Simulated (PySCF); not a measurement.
# CH₁₁NOSi₃: runs on many settings, part 2 of 2

PySCF 2.14.0. Atoms count from 0. The steps go on from the part before.

**6. J couplings: PBE0/def2-SVPD**

The job: settings as JSON, then the geometry in Å.

```
{"job": {"kind": "j", "xc": "PBE0", "basis": "def2-SVPD", "scf": {"level_shift": 0.1}}, "charge": 0, "multiplicity": 1}
C     -0.922546    -1.815167    -0.357573
Si    -0.435232    -0.044930     0.142802
N     -0.554370    -0.016772     1.872985
Si    -1.500967     1.635128    -1.031312
O      1.150030     0.185768    -0.184431
Si     2.741772     0.007498     0.014660
H     -1.993725    -1.970030    -0.269102
H     -0.427100    -2.553742     0.266178
H     -0.647889    -2.016485    -1.388778
H     -0.101604     0.732277     2.372753
H     -1.437956    -0.229749     2.306102
H     -1.476275     1.482614    -2.491138
H     -2.925971     1.704298    -0.666939
H     -0.982378     2.983879    -0.761172
H      3.182934     1.109161     0.871878
H      3.034525    -1.286166     0.630282
H      3.289754     0.104449    -1.337104
```

Method: PBE0/def2-SVPD indirect spin-spin coupling, non-relativistic, gas phase.

Standard output:

```text
final grid: 128280 points
cycle   1  E = -1042.1981854722  dE =  2.937e-01  |g| = 8.031e-01  |ddm| = 5.666e+00
cycle   2  E = -1042.1177171501  dE =  8.047e-02  |g| = 1.052e+00  |ddm| = 2.427e+00
cycle   3  E = -1042.3280584046  dE = -2.103e-01  |g| = 1.082e-01  |ddm| = 9.707e-01
cycle   4  E = -1042.3308525199  dE = -2.794e-03  |g| = 3.935e-02  |ddm| = 2.251e-01
cycle   5  E = -1042.3311856161  dE = -3.331e-04  |g| = 8.973e-03  |ddm| = 7.493e-02
cycle   6  E = -1042.3312042015  dE = -1.859e-05  |g| = 3.200e-03  |ddm| = 2.272e-02
cycle   7  E = -1042.3312063182  dE = -2.117e-06  |g| = 8.442e-04  |ddm| = 8.547e-03
cycle   8  E = -1042.3312064836  dE = -1.654e-07  |g| = 1.382e-04  |ddm| = 2.111e-03
cycle   9  E = -1042.3312064900  dE = -6.479e-09  |g| = 3.132e-05  |ddm| = 7.368e-04
cycle  10  E = -1042.3312064905  dE = -4.657e-10  |g| = 8.375e-06  |ddm| = 1.627e-04
level shift removed, Fock matrix diagonalised once more
converged SCF energy = -1042.3312064905

Indirect spin-spin couplings (Hz)
  i      j    bonds     total        FC       PSO       DSO        SD
  0 C    1 Si   1    -71.745   -72.417     1.821    -0.123    -1.026
  0 C    2 N    2    -10.266   -10.378     0.108     0.000     0.004
  0 C    3 Si   2    -21.604   -21.754     0.045     0.013     0.093
  0 C    4 O    2     -3.998    -4.167     0.172    -0.004         -
  0 C    5 Si   3      0.205     0.193    -0.017     0.025     0.004
  0 C    6 H    1    150.900   148.612     1.566     0.722         -
  0 C    7 H    1    159.354   157.247     1.372     0.735         -
  0 C    8 H    1    151.804   149.594     1.480     0.730         -
  0 C    9 H    3      6.275     6.508     0.261    -0.493         -
  0 C   10 H    3     -0.511    -0.509     0.012    -0.013         -
  0 C   11 H    3     -1.377    -1.356    -0.001    -0.020         -
  0 C   12 H    3     -1.224    -1.169     0.008    -0.063         -
  0 C   13 H    3      5.605     5.860     0.078    -0.333         -
  0 C   14 H    4      0.199     0.357     0.112    -0.270         -
  1 Si   2 N    1     16.804    18.671    -2.121     0.052     0.202
  1 Si   3 Si   1     90.296    88.816    -0.608     0.061     2.027
  1 Si   4 O    1    -11.896    -7.666    -4.588     0.094     0.264
  1 Si   5 Si   2     -2.606    -2.835     0.017    -0.048     0.260
  1 Si   6 H    2      3.846     3.855     0.191    -0.011    -0.190
  1 Si   7 H    2      8.063     7.808     0.313    -0.002    -0.055
  1 Si   8 H    2      6.201     6.112     0.251    -0.015    -0.147
  1 Si   9 H    2      3.031     2.294     0.519     0.216     0.002
  1 Si  10 H    2     -2.183    -2.759     0.441     0.225    -0.089
  1 Si  11 H    2     -4.374    -4.434     0.054     0.075    -0.069
  1 Si  12 H    2     -6.268    -6.286     0.061     0.036    -0.080
  1 Si  13 H    2     -1.078    -1.131     0.043     0.075    -0.065
  1 Si  14 H    3     -0.264    -0.296    -0.096     0.163    -0.035
  1 Si  15 H    3      0.322     0.248    -0.016     0.093    -0.003
  1 Si  16 H    3     -2.829    -2.845    -0.149     0.222    -0.057
  2 N    3 Si   2      2.873     2.870    -0.091    -0.010     0.103
  2 N    4 O    2      4.734     4.852    -0.155     0.003     0.034
  2 N    5 Si   3     -0.054    -0.060     0.010    -0.007     0.002
  2 N    6 H    3      0.587     0.587    -0.028     0.019     0.009
  2 N    7 H    3     -1.049    -1.030     0.027    -0.044    -0.001
  2 N    8 H    3     -4.092    -4.197    -0.052     0.165    -0.008
  2 N    9 H    1    -88.413   -85.013    -2.795    -0.346    -0.258
  2 N   10 H    1    -89.061   -85.597    -2.848    -0.337    -0.279
  2 N   11 H    3     -1.489    -1.604    -0.023     0.150    -0.013
  2 N   12 H    3      0.280     0.260    -0.001     0.020     0.000
  2 N   13 H    3      0.297     0.261    -0.000     0.039    -0.002
  3 Si   4 O    2     16.003    15.990    -0.039     0.009     0.043
  3 Si   5 Si   3      1.982     1.988     0.048    -0.027    -0.026
  3 Si   6 H    3      1.052     1.023    -0.034     0.008     0.056
  3 Si   7 H    3     -4.836    -4.843    -0.161     0.246    -0.079
  3 Si   8 H    3      0.935     0.924    -0.057     0.022     0.046
  3 Si   9 H    3      1.241     1.206    -0.082     0.085     0.031
  3 Si  10 H    3      1.305     1.275    -0.088     0.099     0.018
  3 Si  11 H    1   -148.445  -148.692     0.434    -0.201     0.014
  3 Si  12 H    1   -136.338  -136.579     0.389    -0.203     0.054
  3 Si  13 H    1   -149.095  -149.335     0.426    -0.204     0.019
  3 Si  14 H    4      0.161     0.140    -0.068     0.075     0.013
  3 Si  15 H    4     -0.549    -0.611    -0.111     0.185    -0.012
  4 O    5 Si   1     -8.502    -4.384    -4.403     0.067     0.218
  4 O    6 H    3     -4.990    -5.190    -0.008     0.208         -
  4 O    7 H    3     -0.087    -0.092     0.022    -0.017         -
  4 O    8 H    3     -0.260    -0.205     0.010    -0.065         -
  4 O    9 H    3      0.111     0.147     0.023    -0.059         -
  4 O   10 H    3     -4.451    -4.651    -0.092     0.292         -
  4 O   11 H    3      0.787     0.802    -0.004    -0.011         -
  4 O   12 H    3     -8.425    -8.584    -0.017     0.176         -
  4 O   13 H    3      1.281     1.319     0.015    -0.053         -
  4 O   14 H    2     -9.160    -9.172    -0.068     0.079         -
  4 O   15 H    2     -6.074    -6.108    -0.086     0.120         -
  4 O   16 H    2    -12.365   -12.360    -0.060     0.055         -
  5 Si  10 H    4      0.170     0.070    -0.181     0.278     0.003
  5 Si  12 H    4     -0.621    -0.725    -0.095     0.212    -0.013
  5 Si  13 H    4      0.158     0.138    -0.045     0.067    -0.002
  5 Si  14 H    1   -168.845  -169.505     1.003    -0.281    -0.063
  5 Si  15 H    1   -168.918  -169.516     0.965    -0.282    -0.085
  5 Si  16 H    1   -172.895  -173.568     1.037    -0.275    -0.088
  6 H    7 H    2    -14.129   -14.154     2.319    -2.294         -
  6 H    8 H    2    -14.475   -14.539     2.342    -2.279         -
  6 H    9 H    4     -0.977    -0.383     1.167    -1.761         -
  6 H   10 H    4      0.501     0.220    -0.357     0.638         -
  6 H   12 H    4      0.425     0.220    -0.249     0.454         -
  6 H   13 H    4     -0.886    -0.075     0.378    -1.189         -
  6 H   14 H    5     -0.525     0.023     0.596    -1.145         -
  6 H   15 H    5     -0.267    -0.072     0.511    -0.706         -
  6 H   16 H    5     -0.397    -0.013     0.556    -0.940         -
  7 H    8 H    2    -13.634   -13.678     2.286    -2.242         -
  7 H    9 H    4     -0.546    -0.118     0.984    -1.412         -
  7 H   11 H    4     -0.691    -0.285     0.581    -0.987         -
  7 H   12 H    4     -0.717    -0.296     0.548    -0.969         -
  7 H   13 H    4      1.494     2.240     0.584    -1.330         -
  7 H   14 H    5     -0.505    -0.019     0.321    -0.807         -
  7 H   15 H    5      0.479     0.030    -0.485     0.934         -
  7 H   16 H    5     -0.261     0.009     0.224    -0.495         -
  8 H    9 H    4      1.240     2.050     1.175    -1.985         -
  8 H   10 H    4     -0.535     0.006     0.968    -1.509         -
  8 H   11 H    4      0.527     0.253    -0.270     0.544         -
  8 H   13 H    4     -0.980    -0.236     0.360    -1.104         -
  8 H   14 H    5     -0.614    -0.009     0.480    -1.085         -
  9 H   10 H    2    -10.553   -10.924     4.803    -4.432         -
  9 H   11 H    4     -1.374    -0.510     0.503    -1.367         -
  9 H   14 H    5      0.440    -0.006    -0.520     0.967         -
  9 H   16 H    5     -0.693    -0.023     0.446    -1.116         -
 10 H   11 H    4     -1.348    -0.531     0.470    -1.287         -
 10 H   12 H    4      0.433     0.256    -0.154     0.331         -
 10 H   13 H    4     -0.235     0.130     0.386    -0.751         -
 10 H   14 H    5     -0.357    -0.067     0.724    -1.014         -
 10 H   15 H    5     -0.287    -0.050     0.622    -0.858         -
 10 H   16 H    5     -0.620     0.062     0.778    -1.461         -
 11 H   12 H    2     -6.828    -5.716     0.555    -1.666         -
 11 H   13 H    2     -5.651    -4.523     0.551    -1.679         -
 11 H   14 H    5     -0.316     0.021     0.260    -0.597         -
 11 H   15 H    5     -0.464    -0.027     0.333    -0.770         -
 12 H   13 H    2     -7.289    -6.246     0.536    -1.579         -
 12 H   14 H    5     -0.498    -0.036     0.290    -0.752         -
 12 H   15 H    5     -0.362     0.187     0.372    -0.920         -
 12 H   16 H    5     -0.591    -0.053     0.321    -0.859         -
 13 H   14 H    5      0.155     0.002    -0.030     0.183         -
 13 H   15 H    5     -0.524    -0.033     0.364    -0.856         -
 14 H   15 H    2      8.209     9.798     0.511    -2.101         -
 14 H   16 H    2      7.202     8.886     0.542    -2.227         -
 15 H   16 H    2      8.122     9.784     0.534    -2.196         -
```

It took 77 s on 1 thread of Arm Neoverse V1, shared host; peak memory 0.98 GiB.

This basis has no tight s functions, so the Fermi-contact terms are rough.

A choice of the couplings up to four bonds, sorted by the number of bonds, with means over like pairs; isotopes 13C, 1H, 15N, 17O, 29Si:

| pair | bonds | J (Hz) | Fermi contact (Hz) | dihedral (°) |
| --- | --- | --- | --- | --- |
| Si5–H14 | 1 | -170.2 | -170.9 | – |
| C0–H6 | 1 | 154.0 | 151.8 | – |
| Si3–H11 | 1 | -144.6 | -144.9 | – |
| Si1–Si3 | 1 | 90.3 | 88.8 | – |
| N2–H9 | 1 | -88.7 | -85.3 | – |
| C0–Si1 | 1 | -71.7 | -72.4 | – |
| Si1–N2 | 1 | 16.8 | 18.7 | – |
| Si1–O4 | 1 | -11.9 | -7.7 | – |
| O4–Si5 | 1 | -8.5 | -4.4 | – |
| C0–Si3 | 2 | -21.6 | -21.8 | – |
| Si3–O4 | 2 | 16.0 | 16.0 | – |
| H6–H7 | 2 | -14.1 | -14.1 | – |
| H9–H10 | 2 | -10.6 | -10.9 | – |
| C0–N2 | 2 | -10.3 | -10.4 | – |
| O4–H14 | 2 | -9.2 | -9.2 | – |
| H14–H15 | 2 | 7.8 | 9.5 | – |
| H11–H12 | 2 | -6.6 | -5.5 | – |
| Si1–H6 | 2 | 6.0 | 5.9 | – |
| C0–H9 | 3 | 2.9 | 3.0 | – |
| O4–H9 | 3 | -2.2 | -2.3 | – |
| O4–H11 | 3 | -2.1 | -2.2 | – |
| Si3–Si5 | 3 | 2.0 | 2.0 | 165 |
| O4–H6 | 3 | -1.8 | -1.8 | – |
| N2–H6 | 3 | -1.5 | -1.5 | – |
| Si3–H9 | 3 | 1.3 | 1.2 | -67 |
| C0–H11 | 3 | 1.0 | 1.1 | – |

The spin-dipole term was solved for some atoms only; pairs without it lack that part.

The response was solved for the nuclei of C, H, N, Si alone, so couplings that need other nuclei can be missing.

Quadrupole couplings from the field gradients of the same density:

| atom | isotope | eQq/h (MHz) | η |
| --- | --- | --- | --- |
| O4 | 17O | -5.970 | 0.03 |
| N2 | 14N | -3.796 | 0.40 |

Shifts (PBE0/pcSseg-1, unscaled) and these couplings together give the proton spectrum at 400 MHz below.

1H NMR δ 5.16 (s, 3H), 3.19 (s, 3H), 0.52 (br s, 2H), 0.28 (s, 3H).

**7. Results**

The summary covers parts 1 to 2.

```
                                                              quantity                                            value
                                13C shifts against TMS (PBE0/pcSseg-1)                                          6.2 ppm
1H shifts against TMS (PBE0/pcSseg-1, means over atoms taken as alike)                       5.16, 3.19, 0.52, 0.28 ppm
                               29Si shifts against TMS (PBE0/pcSseg-1)                          -0.7, -46.6, -126.8 ppm
                                15N shifts against NH3 (PBE0/pcSseg-1)                                         35.9 ppm
                                17O shifts against H2O (PBE0/pcSseg-1)                                         39.0 ppm
                                       lowest singlet (PBE0/def2-SVPD)                      6.04 eV (205 nm), f = 0.033
                              brightest single state of those computed                      state 5, 7.24 eV, f = 0.071
                                                        lowest triplet                                          5.51 eV
                        largest coupling of the table (PBE0/def2-SVPD)                      1J(Si,H) Si5–H14, -170.2 Hz
                                         property runs in this session  5, of which 2 failed and 0 gave unsound results
```

**Reading.** Single values in the summary come from the first run of each kind that ended normally (PBE0/pcSseg-1; PBE0/def2-SVPD; PBE0/def2-SVPD), which need not be the best level. The lowest singlet, at 6.04 eV, is HOMO→LUMO 0.89 and is weak; of the 6 states computed, the strongest absorption comes from state 5 at 7.24 eV. The lowest triplet lies 0.52 eV below the lowest singlet (triplets in Tamm-Dancoff, singlets in full TDDFT). States above −ε(HOMO) lie where TDDFT describes them poorly and they hang on the basis; the brightest is among them. Of the pairs tabulated at PBE0/def2-SVPD, Si5–H14 (mean over like pairs) couples most strongly (-170.2 Hz; Fermi contact -170.9 Hz). Couplings across rotatable bonds belong to this one conformer; where others are populated, the observed values are averages. Couplings from bases without tight functions are rough.
